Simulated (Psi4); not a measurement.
# GaBH3ClO (SMILES O[B](Cl)[GaH2]) at TPSSh/6-31G(d) (spherical functions)

Aim: the vertical ionisation energy of GaBH3ClO at TPSSh/6-31G* (spherical functions), from 2 runs. 

Program for the calculation: Psi4 1.11.

### 1 The system as given

GaBH3ClO: 7 atoms, total charge 0, spin state singlet. As SMILES, `O[B](Cl)[GaH2]`. Geometry: relaxed at PBE0-D4/def2-TZVP. This is one conformer, not always the lowest.

Bond lengths: O1–B2 1.344 Å, B2–Cl3 1.789 Å, B2–Ga4 2.095 Å, O1–H5 0.965 Å, Ga4–H6 1.572 Å, Ga4–H7 1.572 Å. Angles: O1–B2–Cl3 118.4°, O1–B2–Ga4 123.4°, Cl3–B2–Ga4 118.3°, B2–O1–H5 114.1°, B2–Ga4–H6 121.3°, B2–Ga4–H7 121.3°, H6–Ga4–H7 117.4°.

### 2 A single-point energy at TPSSh/6-31G(d) (spherical functions)

calc.dat

```
memory 2200 MB

molecule geom {
  0 1
  O     -1.59776344    -2.32266238     1.75196509
  B     -0.06028226    -1.25647890     0.03382610
  Cl     1.69886379    -3.28094250    -2.02295182
  Ga     0.38248057     2.65733288    -0.36055974
  H     -1.60796796    -4.14662604     1.71190290
  H     -1.30636767     4.21881357    -2.24140416
  H      2.49065903     4.13075234     1.12722163
  units bohr
  symmetry c1
  no_reorient
  no_com
}

set {
  basis 6-31G*
  puream true
  e_convergence 1e-09
  d_convergence 1e-08
  scf_type pk
  dft_radial_points 99
  dft_spherical_points 590
}

E = energy("tpssh")
print_variables()
```

Launch:

```console
$ psi4 -i calc.dat -o calc.out -n 1
```

calc.out:

```text
[...]
  Running in c1 symmetry.
[...]
  Nuclear repulsion =  275.852652696018652
[...]
  Multiplicity = 1
[...]
  Nalpha       = 32
  Nbeta        = 32
[...]
    Number of basis functions: 84
[...]
   @RKS iter   1: -2484.52616507837774   -1.33694e+00   3.63884e-02 ADIIS/DIIS
[...]
   @RKS iter  13: -2486.68963323824482   -4.09273e-12   8.52023e-09 DIIS
[...]
    Orbital Energies [Eh]
    ---------------------
    Doubly Occupied:
       1A   -372.295251     2A   -101.368261     3A    -45.763859
       4A    -40.492938     5A    -40.488586     6A    -40.488373
       7A    -19.116019     8A     -9.375771     9A     -7.121827
      10A     -7.116698    11A     -7.115571    12A     -6.765587
      13A     -5.458078    14A     -3.743002    15A     -3.730801
      16A     -3.729865    17A     -1.036908    18A     -0.813043
      19A     -0.787064    20A     -0.782013    21A     -0.781508
      22A     -0.776340    23A     -0.774750    24A     -0.570105
      25A     -0.459055    26A     -0.437112    27A     -0.380558
      28A     -0.380432    29A     -0.317552    30A     -0.316359
      31A     -0.291170    32A     -0.258688
[...]
  @RKS Final Energy: -2486.68963323824482
   => Energetics <=
    Nuclear Repulsion Energy =            275.8526526960186516
    One-Electron Energy =               -4006.6634480681909736
    Two-Electron Energy =                1349.7783083452463870
    DFT Exchange-Correlation Energy =    -105.6571462113182776
    Empirical Dispersion Energy =           0.0000000000000000
    VV10 Nonlocal Energy =                  0.0000000000000000
    Total Energy =                      -2486.6896332382443688
[...]
 Multipole Moments:
 ------------------------------------------------------------------------------------
     Multipole            Electronic (a.u.)      Nuclear  (a.u.)        Total (a.u.)
 ------------------------------------------------------------------------------------
 L = 1.  Multiply by 2.5417464519 to convert [e a0] to [Debye]
 Dipole X            :        -27.5160379           27.2303867           -0.2856512
 Dipole Y            :         -6.4411598            5.9405431           -0.5006167
 Dipole Z            :         31.0955888          -30.7849613            0.3106275
 Magnitude           :                                                    0.6547542
[...]
```

It took 51 s on 1 thread of Intel Xeon Platinum 8259CL at 2.50GHz (Skylake/Cascade Lake), shared host; peak memory 1.2 GiB.

### 3 The doublet cation at the same level

bclgah3o.xyz

```xyz
7
BClGaH3O
O     -0.845500    -1.229100     0.927100
B     -0.031900    -0.664900     0.017900
Cl     0.899000    -1.736200    -1.070500
Ga     0.202400     1.406200    -0.190800
H     -0.850900    -2.194300     0.905900
H     -0.691300     2.232500    -1.186100
H      1.318000     2.185900     0.596500
```

job.py

```python
import psi4

psi4.set_memory('2200 MB')
psi4.set_num_threads(1)
psi4.core.set_output_file('bclgah3o.out', False)

with open('bclgah3o.xyz') as f:
    atoms = ''.join(f.readlines()[2:])
m = psi4.geometry('1 2\n' + atoms + 'symmetry c1\nno_reorient\nno_com')

options = {'reference': 'uks', 'puream': True, 'e_convergence': 1e-09, 'd_convergence': 1e-08, 'scf_type': 'pk', 'dft_radial_points': 99, 'dft_spherical_points': 590, 'maxiter': 100}
psi4.set_options(options)

e_tot = psi4.energy("tpssh/6-31G*", molecule=m)
print(f'total energy {e_tot:.8f} hartree = {e_tot * 27.211386:.5f} eV')
```

Launch:

```console
$ python job.py
```

bclgah3o.out:

```text
[...]
  Running in c1 symmetry.
[...]
  Nuclear repulsion =  275.852652829301860
[...]
  Multiplicity = 2
[...]
  Nalpha       = 32
  Nbeta        = 31
[...]
    Number of basis functions: 84
[...]
   @UKS iter   1: -2484.05891297058770   -8.69689e-01   3.64939e-02 ADIIS/DIIS
[...]
   @UKS iter  19: -2486.33464269798242   -4.54747e-13   4.48998e-09 DIIS
[...]
   @S^2 Observed:                7.548147250E-01
[...]
    Orbital Energies [Eh]
    ---------------------
    Alpha Occupied:
       1A   -372.551372     2A   -101.607867     3A    -46.018809
       4A    -40.747243     5A    -40.745151     6A    -40.742971
       7A    -19.333436     8A     -9.613233     9A     -7.362412
      10A     -7.353500    11A     -7.352213    12A     -7.030274
      13A     -5.713423    14A     -3.995676    15A     -3.990716
      16A     -3.983294    17A     -1.251410    18A     -1.047412
      19A     -1.041334    20A     -1.038106    21A     -1.033586
      22A     -1.032326    23A     -1.031237    24A     -0.795602
      25A     -0.700032    26A     -0.666160    27A     -0.606037
      28A     -0.596605    29A     -0.538685    30A     -0.532194
      31A     -0.520198    32A     -0.517929
[...]
  @UKS Final Energy: -2486.33464269798242
   => Energetics <=
    Nuclear Repulsion Energy =            275.8526528293018600
    One-Electron Energy =               -3991.3021080737371449
    Two-Electron Energy =                1334.4674772235425735
    DFT Exchange-Correlation Energy =    -105.3526646770898481
    Empirical Dispersion Energy =           0.0000000000000000
    VV10 Nonlocal Energy =                  0.0000000000000000
    Total Energy =                      -2486.3346426979824173
[...]
 Multipole Moments:
 ------------------------------------------------------------------------------------
     Multipole            Electronic (a.u.)      Nuclear  (a.u.)        Total (a.u.)
 ------------------------------------------------------------------------------------
 L = 1.  Multiply by 2.5417464519 to convert [e a0] to [Debye]
 Dipole X            :        -27.0139664           27.2303866            0.2164201
 Dipole Y            :         -6.0874231            5.9405430           -0.1468801
 Dipole Z            :         30.5350087          -30.7849614           -0.2499527
 Magnitude           :                                                    0.3617842
[...]
```

The script printed:

```text
total energy -2486.33464270 hartree = -67656.61169 eV
```

Wall time 1.9 min (1 thread of Intel Xeon Platinum 8259CL at 2.50GHz (Skylake/Cascade Lake), shared host); peak memory 1.2 GiB.

### 4 Results

At TPSSh/6-31G* (spherical functions):

| quantity | value |
| --- | --- |
| singlet GaBH3ClO: total energy | -2486.68963 Eh |
| singlet GaBH3ClO: dipole moment | 1.66 D |
| singlet GaBH3ClO: HOMO energy | -7.04 eV |
| singlet GaBH3ClO: LUMO energy | -2.02 eV |
| singlet GaBH3ClO: HOMO–LUMO gap | 5.02 eV |
| doublet cation: total energy | -2486.33464 Eh |
| doublet cation: HOMO energy (highest over α and β) | -13.65 eV |
| doublet cation: LUMO energy (lowest over α and β) | -12.24 eV |
| doublet cation: ⟨S²⟩ | 0.755 |
| vertical ionisation energy (to the doublet cation) | 9.660 eV |

Removing an electron at fixed nuclei costs 9.66 eV (932 kJ/mol). The negative HOMO energy of the first species, 7.04 eV, lies 2.62 eV below that difference.
